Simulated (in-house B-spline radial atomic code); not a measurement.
# Og⁷⁺: starting-point dependence of G0W0 and RPA, part 2 of 2

Aim: see how far the highest quasi-particle level and the RPA correlation energy of Og⁷⁺ depend on the orbitals that they are built on.

An in-house B-spline radial atomic code; all electrons, non-relativistic, point nucleus. Records are in hartree. The steps go on from the part before.

## Step 15: Run with the PBEsol start

Settings of the run:

```ini
Z = 118
electrons = 111.0
configuration = [Rn] 5f14 6d10 7s1
hamiltonian = nr
method = pbesol
lmax = 9
spin_polarised = True
box_radius = 8.41
intervals = 54
```

From the record:

```text
status: converged
energies [hartree]:
  mean_field: -46313.19118
  exx_total: -46314.8931
  exchange: -643.5451851
  rpa: -10.220571
  rpa_summed: -9.8363174
  direct_second_order: -11.498692
  second_order_exchange: 2.6833573
  sosex: 2.5499537
rpa_by_multipole [hartree]: [-1.49976, -3.38017, -1.73451, -1.27398, -0.781333, -0.539838, -0.328218, -0.178919, -0.0776844, -0.0295371, -0.00982257, -0.00222361, -0.000325228]
polarisability [bohr^3: independent particles, RPA]: [11.384, 5.78119]
gap [hartree]: 0.3904216
levels [hartree]:
  - {"name": "7s up", "occ": 1, "e": -2.935228, "sx": -0.7174988, "vxc": -0.6227753, "sc": -0.09455924, "z": 0.9669869, "qp": -3.125961, "tail": -0.001449845}
  - {"name": "6d down", "occ": 1, "e": -4.340213, "sx": -1.668728, "vxc": -1.342256, "sc": -0.008868763, "z": 0.9566041, "qp": -4.680384, "tail": -0.00483144}
  - {"name": "6d up", "occ": 1, "e": -4.352033, "sx": -1.675414, "vxc": -1.347805, "sc": -0.007040359, "z": 0.9455576, "qp": -4.691437, "tail": -0.004754692}
  - {"name": "7s down", "occ": 0, "e": -2.888883, "sx": -0.275497, "vxc": -0.5789954, "sc": -0.1212508, "z": 0.9488649, "qp": -2.708078, "tail": -0.001443104}
```

Wall time 15 s (1 thread, shared host).

Highest level 7s↑: -79.87 eV in the start, -85.06 eV after G0W0, weight 0.97.

## Step 16: Run with the BLYP start

Settings: those of step 15 with these lines changed.

```diff
@@ -4,3 +4,3 @@
 hamiltonian = nr
-method = pbesol
+method = b88,lyp
 lmax = 9
```

From the record:

```text
status: converged
energies [hartree]:
  mean_field: -46321.28612
  exx_total: -46314.89883
  exchange: -643.5871877
  rpa: -10.218411
  rpa_summed: -9.8342369
  direct_second_order: -11.495578
  second_order_exchange: 2.6830105
  sosex: 2.5496232
rpa_by_multipole [hartree]: [-1.4992, -3.37972, -1.73424, -1.27371, -0.781135, -0.539681, -0.328123, -0.178874, -0.0776678, -0.029529, -0.00982116, -0.00222311, -0.000325268]
polarisability [bohr^3: independent particles, RPA]: [11.5563, 5.8626]
gap [hartree]: 0.3866103
levels [hartree]:
  - {"name": "7s up", "occ": 1, "e": -2.937067, "sx": -0.7119112, "vxc": -0.6164796, "sc": -0.09409072, "z": 0.9668805, "qp": -3.128024, "tail": -0.001434785}
  - {"name": "6d down", "occ": 1, "e": -4.328189, "sx": -1.664697, "vxc": -1.321239, "sc": -0.007880178, "z": 0.9559837, "qp": -4.684342, "tail": -0.004813946}
  - {"name": "6d up", "occ": 1, "e": -4.338009, "sx": -1.673501, "vxc": -1.326532, "sc": -0.005711585, "z": 0.944082, "qp": -4.695427, "tail": -0.004738559}
  - {"name": "7s down", "occ": 0, "e": -2.906238, "sx": -0.269388, "vxc": -0.5838401, "sc": -0.1206509, "z": 0.9472884, "qp": -2.71385, "tail": -0.001413294}
```

It took 16 s on 1 thread, shared host.

G0W0 moves 7s↑ down by 5.20 eV, to -85.12 eV.

## Step 17: Run with the r2SCAN0 start

Settings: those of step 16 with these lines changed.

```diff
@@ -4,3 +4,3 @@
 hamiltonian = nr
-method = b88,lyp
+method = r2scan0
 lmax = 9
```

From the record:

```text
status: converged
energies [hartree]:
  mean_field: -46321.11167
  exx_total: -46314.93987
  exchange: -643.6678582
  rpa: -10.003633
  rpa_summed: -9.6241654
  direct_second_order: -11.180737
  second_order_exchange: 2.6157071
  sosex: 2.4943485
rpa_by_multipole [hartree]: [-1.46446, -3.30337, -1.69721, -1.24666, -0.766013, -0.529609, -0.322751, -0.176115, -0.0766004, -0.0291456, -0.00970393, -0.00219824, -0.000322062]
polarisability [bohr^3: independent particles, RPA]: [9.66809, 5.25125]
gap [hartree]: 0.4817448
levels [hartree]:
  - {"name": "7s up", "occ": 1, "e": -2.962044, "sx": -0.7084145, "vxc": -0.6393752, "sc": -0.08886831, "z": 0.9723224, "qp": -3.121341, "tail": -0.001388647}
  - {"name": "6d down", "occ": 1, "e": -4.458442, "sx": -1.669847, "vxc": -1.455706, "sc": -0.01347919, "z": 0.9640649, "qp": -4.690815, "tail": -0.004753558}
  - {"name": "6d up", "occ": 1, "e": -4.470385, "sx": -1.674012, "vxc": -1.459952, "sc": -0.0151004, "z": 0.9114505, "qp": -4.704015, "tail": -0.004469505}
  - {"name": "7s down", "occ": 0, "e": -2.785732, "sx": -0.2674543, "vxc": -0.4629875, "sc": -0.1095217, "z": 0.9621734, "qp": -2.701107, "tail": -0.001386514}
```

Wall time 15 s (1 thread, shared host).

Highest level 7s↑: -80.60 eV in the start, -84.94 eV after G0W0, weight 0.97.

## Step 18: Run with the exchange-only LDA start

Settings: those of step 17 with these lines changed.

```diff
@@ -4,3 +4,3 @@
 hamiltonian = nr
-method = r2scan0
+method = lda,
 lmax = 9
```

From the record:

```text
status: converged
energies [hartree]:
  mean_field: -46294.07899
  exx_total: -46314.87341
  exchange: -643.4069619
  rpa: -10.223356
  rpa_summed: -9.8393495
  direct_second_order: -11.503552
  second_order_exchange: 2.6839534
  sosex: 2.5502716
rpa_by_multipole [hartree]: [-1.50342, -3.3809, -1.73455, -1.27368, -0.781015, -0.539505, -0.327994, -0.178785, -0.0776331, -0.0295152, -0.00981628, -0.00222176, -0.000325069]
polarisability [bohr^3: independent particles, RPA]: [11.5971, 5.87768]
gap [hartree]: 0.3860885
levels [hartree]:
  - {"name": "7s up", "occ": 1, "e": -2.908169, "sx": -0.7125228, "vxc": -0.5851413, "sc": -0.09291526, "z": 0.9675952, "qp": -3.129903, "tail": -0.001436598}
  - {"name": "6d down", "occ": 1, "e": -4.275646, "sx": -1.665674, "vxc": -1.262725, "sc": -0.005193619, "z": 0.9545098, "qp": -4.688588, "tail": -0.004800163}
  - {"name": "6d up", "occ": 1, "e": -4.289099, "sx": -1.670687, "vxc": -1.268948, "sc": -0.002421376, "z": 0.8945426, "qp": -4.697735, "tail": -0.004475951}
  - {"name": "7s down", "occ": 0, "e": -2.845304, "sx": -0.2766692, "vxc": -0.5311157, "sc": -0.1191616, "z": 0.9522878, "qp": -2.711473, "tail": -0.001453829}
```

It took 15 s on 1 thread, shared host.

The 7s↑ level moves from -79.14 to -85.17 eV (weight 0.97).

## Step 19: All runs in one table

| start | level | mean field (eV) | G0W0 (eV) | weight | RPA (hartree) | RPA+SOSEX (hartree) | α, direct RPA (bohr³) | time |
| --- | --- | --- | --- | --- | --- | --- | --- | --- |
| Hartree-Fock | 7s↑ | -82.49 | -84.67 | 0.980 | -9.67331 | -7.25887 | 4.466 | 16 s |
| LDA (VWN5) | 7s↑ | -80.35 | -85.11 | 0.967 | -10.22500 | -7.67449 | 5.766 | 15 s |
| PBE | 7s↑ | -79.78 | -85.05 | 0.967 | -10.21730 | -7.66780 | 5.836 | 16 s |
| PBE0 | 7s↑ | -80.66 | -84.93 | 0.971 | -10.07085 | -7.55842 | 5.351 | 15 s |
| r2SCAN | 7s↑ | -79.55 | -85.04 | 0.969 | -10.11918 | -7.59622 | 5.680 | 15 s |
| HSE06 | 7s↑ | -80.31 | -84.97 | 0.970 | -10.07969 | -7.56428 | 5.522 | 16 s |
| B3LYP | 7s↑ | -80.79 | -85.02 | 0.970 | -10.10101 | -7.58122 | 5.458 | 16 s |
| SCAN | 7s↑ | -79.98 | -85.03 | 0.969 | -10.12431 | -7.60037 | 5.645 | 15 s |
| TPSS | 7s↑ | -79.32 | -85.03 | 0.968 | -10.19653 | -7.65238 | 5.823 | 16 s |
| BHandHLYP | 7s↑ | -81.67 | -84.88 | 0.974 | -9.93266 | -7.45480 | 5.007 | 15 s |
| CAM-B3LYP | 7s↑ | -82.38 | -84.94 | 0.974 | -10.05431 | -7.54815 | 4.898 | 16 s |
| LC-ωPBE | 7s↑ | -83.46 | -84.82 | 0.977 | -10.07880 | -7.56834 | 4.480 | 16 s |
| ωB97X | 7s↑ | -82.71 | -84.78 | 0.976 | -10.03781 | -7.53668 | 4.501 | 16 s |
| PBEsol | 7s↑ | -79.87 | -85.06 | 0.967 | -10.22057 | -7.67062 | 5.781 | 15 s |
| BLYP | 7s↑ | -79.92 | -85.12 | 0.967 | -10.21841 | -7.66879 | 5.863 | 16 s |
| r2SCAN0 | 7s↑ | -80.60 | -84.94 | 0.972 | -10.00363 | -7.50928 | 5.251 | 15 s |
| exchange-only LDA | 7s↑ | -79.14 | -85.17 | 0.968 | -10.22336 | -7.67308 | 5.878 | 15 s |

Times are single runs on a shared host.

## Step 20: What came out

The summary covers parts 1 to 2.

| quantity | value |
| --- | --- |
| highest level, mean field (range over the runs) | -83.46 to -79.14 eV |
| highest level, G0W0 (range over the runs) | -85.17 to -84.67 eV |
| RPA correlation energy | -10.22 to -9.67 hartree |
| RPA+SOSEX | -7.6745 to -7.2589 hartree |

**Reading.** The starts spread the highest level over 4.33 eV; after G0W0 0.50 eV remain, 11 % of that. Starts without exact exchange bind the level too weakly, through self-interaction, and G0W0 pulls it down by 4.8 to 6.0 eV. The RPA energy is largest in size on LDA (VWN5) and smallest on Hartree-Fock, 5.4 % apart; over the runs it loosely follows the gap of the start, as smaller excitation energies give more correlation. For so heavy an element the non-relativistic levels are a model, not the real atom's.
